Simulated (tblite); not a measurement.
# Si2H3OF (SMILES F[Si]O[SiH3]): levels of theory compared

Aim: a comparison of 3 runs (GFN1-xTB, IPEA1-xTB) of Si2H3OF. Input form: a Python script.

The results are computed with tblite 0.8.0.

4 further runs of the same task are left out: 4 set aside as unsound or not needed.

## 1. Starting point

The species is Si2H3OF (7 atoms), meant as a singlet with charge 0. As SMILES, `F[Si]O[SiH3]`. The coordinates come from a PBE0-D4/def2-TZVP relaxation. This is one conformer, not always the lowest.

Bond lengths: F1–Si2 1.617 Å, Si2–O3 1.630 Å, O3–Si4 1.657 Å, Si4–H5 1.482 Å, Si4–H6 1.483 Å, Si4–H7 1.483 Å. Angles: F1–Si2–O3 101.9°, Si2–O3–Si4 146.4°, O3–Si4–H5 107.7°, O3–Si4–H6 109.7°, O3–Si4–H7 109.7°, H5–Si4–H6 109.9°, H5–Si4–H7 109.9°, H6–Si4–H7 109.9°.

## 2. A calculation of the kind “dissociation” at GFN1-xTB (run 1)

Input file start.xyz:

```xyz
7
start geometry
F      0.639300    -1.829500     1.608700
Si    -0.428700    -2.165500     0.441500
O     -0.538300    -0.736500    -0.334600
Si    -0.025600     0.837100    -0.406700
H     -0.705100     1.480700    -1.555500
H     -0.385700     1.537800     0.850000
H      1.444000     0.875800    -0.603300
```

Input file calc.py:

```python
"""GFN1-xTB bond snapping energies"""
import json
import numpy as np
from tblite.interface import Calculator
from tblite.interface import symbols_to_numbers

symbols = list(map(str, np.loadtxt("start.xyz", skiprows=2, usecols=0, dtype=str, ndmin=1)))
numbers = np.array(symbols_to_numbers(symbols))
positions = np.loadtxt("start.xyz", skiprows=2, usecols=(1, 2, 3), ndmin=2) / 0.52917721

def run(atoms, charge, uhf):
    calculator = Calculator("GFN1-xTB", numbers[atoms], positions[atoms], charge=charge, uhf=uhf)
    calculator.set("verbosity", 0)
    calculator.add("spin-polarization", 1.0)
    return calculator.singlepoint()

res = run(list(range(len(numbers))), 0, 0)
a, b = [0, 1, 2, 3, 5, 6], [4]  # atoms on either side of the bond
channels = [[0, 1, 0, 1], [1, 0, -1, 0]]  # charge and unpaired electrons of a, then of b
print(f"whole molecule: E = {res.get('energy'):.8f} Eh")
print("fragment a:", " ".join(symbols[i] for i in a), "  fragment b:", " ".join(symbols[i] for i in b))
de = []
for qa, na, qb, nb in channels:
    ea, eb = run(a, qa, na).get("energy"), run(b, qb, nb).get("energy")
    de.append(float(ea + eb - res.get("energy")))
    print(f"a({qa:+d}, {na}) + b({qb:+d}, {nb}): E(a) = {ea:.6f}, E(b) = {eb:.6f} Eh, snapping energy {de[-1] * 2625.4996:.3f} kJ/mol")
out = {k: np.asarray(res.get(k)).tolist() for k in ("energy", "gradient", "charges", "dipole", "orbital-energies", "orbital-occupations")}
out.update(symbols=symbols, positions=(positions * 0.529177210903).tolist(), snap=de)
json.dump(out, open("results.json", "w"))
```

Command:

```bash
$ python calc.py
```

The log of the run:

```text
whole molecule: E = -15.35997238 Eh
fragment a: F Si O Si H H   fragment b: H
a(+0, 1) + b(+0, 1): E(a) = -14.729913, E(b) = -0.437242 Eh, snapping energy 506.241 kJ/mol
a(+1, 0) + b(-1, 0): E(a) = -14.315742, E(b) = -0.567809 Eh, snapping energy 1250.842 kJ/mol
```

Wall time 0.68 s (1 thread of Intel Xeon at 2.50GHz (Skylake/Cascade Lake), shared host); peak memory 0.069 GiB.

## 3. A calculation of the kind “dissociation” at IPEA1-xTB (run 2)

Input file job.py:

```python
"""IPEA1-xTB bond snapping energies"""
import json
import numpy as np
from tblite.interface import Calculator

symbols = ["F", "Si", "O", "Si", "H", "H", "H"]
numbers = np.array([9, 14, 8, 14, 1, 1, 1])
positions = np.array([  # bohr
    [1.208102, -3.457254, 3.040002],
    [-0.810126, -4.092202, 0.834314],
    [-1.017240, -1.391783, -0.632302],
    [-0.048377, 1.581890, -0.768552],
    [-1.332446, 2.798117, -2.939469],
    [-0.728867, 2.906021, 1.606267],
    [2.728765, 1.655022, -1.140072],
])

def run(atoms, charge, uhf):
    tb = Calculator("IPEA1-xTB", numbers[atoms], positions[atoms], charge=charge, uhf=uhf)
    tb.set("verbosity", 0)
    tb.add("spin-polarization", 1.0)
    return tb.singlepoint()

res = run(list(range(len(numbers))), 0, 0)
a, b = [0, 1, 2, 3, 4, 6], [5]  # atoms on either side of the bond
channels = [[0, 1, 0, 1], [1, 0, -1, 0]]  # charge and unpaired electrons of a, then of b
print(f"whole molecule: E = {res.get('energy'):.8f} Eh")
print("fragment a:", " ".join(symbols[i] for i in a), "  fragment b:", " ".join(symbols[i] for i in b))
de = []
for qa, na, qb, nb in channels:
    ea, eb = run(a, qa, na).get("energy"), run(b, qb, nb).get("energy")
    de.append(float(ea + eb - res.get("energy")))
    print(f"a({qa:+d}, {na}) + b({qb:+d}, {nb}): E(a) = {ea:.6f}, E(b) = {eb:.6f} Eh, snapping energy {de[-1] * 2625.4996:.3f} kJ/mol")
out = {k: np.asarray(res.get(k)).tolist() for k in ("energy", "gradient", "charges", "dipole", "orbital-energies", "orbital-occupations")}
out.update(symbols=symbols, positions=(positions * 0.529177210903).tolist(), snap=de)
json.dump(out, open("results.json", "w"))
```

Command:

```bash
$ python job.py
```

The log of the run:

```text
whole molecule: E = -15.82647118 Eh
fragment a: F Si O Si H H   fragment b: H
a(+0, 1) + b(+0, 1): E(a) = -15.172351, E(b) = -0.422487 Eh, snapping energy 608.153 kJ/mol
a(+1, 0) + b(-1, 0): E(a) = -14.769400, E(b) = -0.620929 Eh, snapping energy 1145.090 kJ/mol
```

Run time: 0.45 s. Hardware: 1 thread of Intel Xeon at 2.50GHz (Skylake/Cascade Lake), shared host; peak memory 0.069 GiB.

## 4. A calculation of the kind “dissociation” at IPEA1-xTB (ddCPCM ε = 2.0) (run 3)

Input file molecule.sdf:

```

     RDKit          3D

  7  6  0  0  0  0  0  0  0  0999 V2000
    0.6393   -1.8295    1.6087 F   0  0  0  0  0  0  0  0  0  0  0  0
   -0.4287   -2.1655    0.4415 Si  0  0  0  0  0  3  0  0  0  0  0  0
   -0.5383   -0.7365   -0.3346 O   0  0  0  0  0  0  0  0  0  0  0  0
   -0.0256    0.8371   -0.4067 Si  0  0  0  0  0  4  0  0  0  0  0  0
   -0.7051    1.4807   -1.5555 H   0  0  0  0  0  0  0  0  0  0  0  0
   -0.3857    1.5378    0.8500 H   0  0  0  0  0  0  0  0  0  0  0  0
    1.4440    0.8758   -0.6033 H   0  0  0  0  0  0  0  0  0  0  0  0
  2  1  1  0
  3  2  2  0
  4  3  1  0
  5  4  1  0
  6  4  1  0
  7  4  1  0
M  CHG  2   2  -1   3   1
M  END
$$$$
```

Input file job.py:

```python
import json
import numpy as np
from tblite.interface import Calculator
from rdkit import Chem

mol = Chem.MolFromMolFile("molecule.sdf", removeHs=False, sanitize=False)
symbols = [a.GetSymbol() for a in mol.GetAtoms()]
numbers = np.array([a.GetAtomicNum() for a in mol.GetAtoms()])
positions = mol.GetConformer().GetPositions() / 0.52917721

def run(atoms, charge, uhf):
    calculator = Calculator("IPEA1-xTB", numbers[atoms], positions[atoms], charge=charge, uhf=uhf)
    calculator.set("verbosity", 0)
    calculator.add("ddX-solvation", 2.0, "cpcm")
    return calculator.singlepoint()

result = run(list(range(len(numbers))), 0, 0)
a, b = [1, 2, 3, 4, 5, 6], [0]  # atoms on either side of the bond
channels = [[0, 1, 0, 1], [1, 0, -1, 0], [-1, 0, 1, 0]]  # charge and unpaired electrons of a, then of b
print(f"whole molecule: E = {result.get('energy'):.8f} Eh")
print("fragment a:", " ".join(symbols[i] for i in a), "  fragment b:", " ".join(symbols[i] for i in b))
de = []
for qa, na, qb, nb in channels:
    ea, eb = run(a, qa, na).get("energy"), run(b, qb, nb).get("energy")
    de.append(float(ea + eb - result.get("energy")))
    print(f"a({qa:+d}, {na}) + b({qb:+d}, {nb}): E(a) = {ea:.6f}, E(b) = {eb:.6f} Eh, snapping energy {de[-1] * 2625.4996:.3f} kJ/mol")
out = {k: np.asarray(result.get(k)).tolist() for k in ("energy", "gradient", "charges", "dipole", "orbital-energies", "orbital-occupations")}
out.update(symbols=symbols, positions=(positions * 0.529177210903).tolist(), snap=de)
json.dump(out, open("results.json", "w"))
```

Command:

```bash
$ python job.py
```

The log of the run:

```text
whole molecule: E = -15.82834936 Eh
fragment a: Si O Si H H H   fragment b: F
a(+0, 1) + b(+0, 1): E(a) = -10.244986, E(b) = -5.232279 Eh, snapping energy 921.771 kJ/mol
a(+1, 0) + b(-1, 0): E(a) = -9.923280, E(b) = -5.704660 Eh, snapping energy 526.175 kJ/mol
a(-1, 0) + b(+1, 0): E(a) = -10.487098, E(b) = -4.293194 Eh, snapping energy 2751.674 kJ/mol
```

It took 1.7 s on 1 thread of Intel Xeon at 2.50GHz (Skylake/Cascade Lake), shared host; peak memory 0.069 GiB.

## 5. Overview of the runs

| run | level | fragment atoms | spin polarization | energy (Eh) | dipole moment (D) | HOMO energy (eV) | LUMO energy (eV) | wall time |
| --- | --- | --- | --- | --- | --- | --- | --- | --- |
| 1 | GFN1-xTB | ((1, 2, 3, 4, 6, 7), (5)) | 1 | -15.359972 | 1.16 | -10.69 | -6.19 | 0.68 s |
| 2 | IPEA1-xTB | ((1, 2, 3, 4, 5, 7), (6)) | 1 | -15.826471 | 1.52 | -11.57 | -6.97 | 0.45 s |
| 3 | IPEA1-xTB (ddCPCM ε = 2.0) | ((2, 3, 4, 5, 6, 7), (1)) | – | -15.828349 | 1.68 | -11.57 | -6.93 | 1.7 s |

## 6. What came out

```
                       quantity         value
            run 3: total energy  -15.82835 Eh
           run 3: dipole moment        1.68 D
             run 3: HOMO energy     -11.57 eV
             run 3: LUMO energy      -6.93 eV
           run 3: HOMO–LUMO gap       4.64 eV
run 3: largest force on an atom    2.083 eV/Å
```

What this shows: The dipole moment (its size) runs from 1.16 D (GFN1-xTB) to 1.68 D (IPEA1-xTB). The two ends differ in method and solvent. The HOMO–LUMO gap runs from 4.49 eV (GFN1-xTB) to 4.64 eV (IPEA1-xTB). Force-field and semi-empirical energies have zeros of their own, so their totals don't compare. All runs together took 2.8 s, the longest 1.7 s.
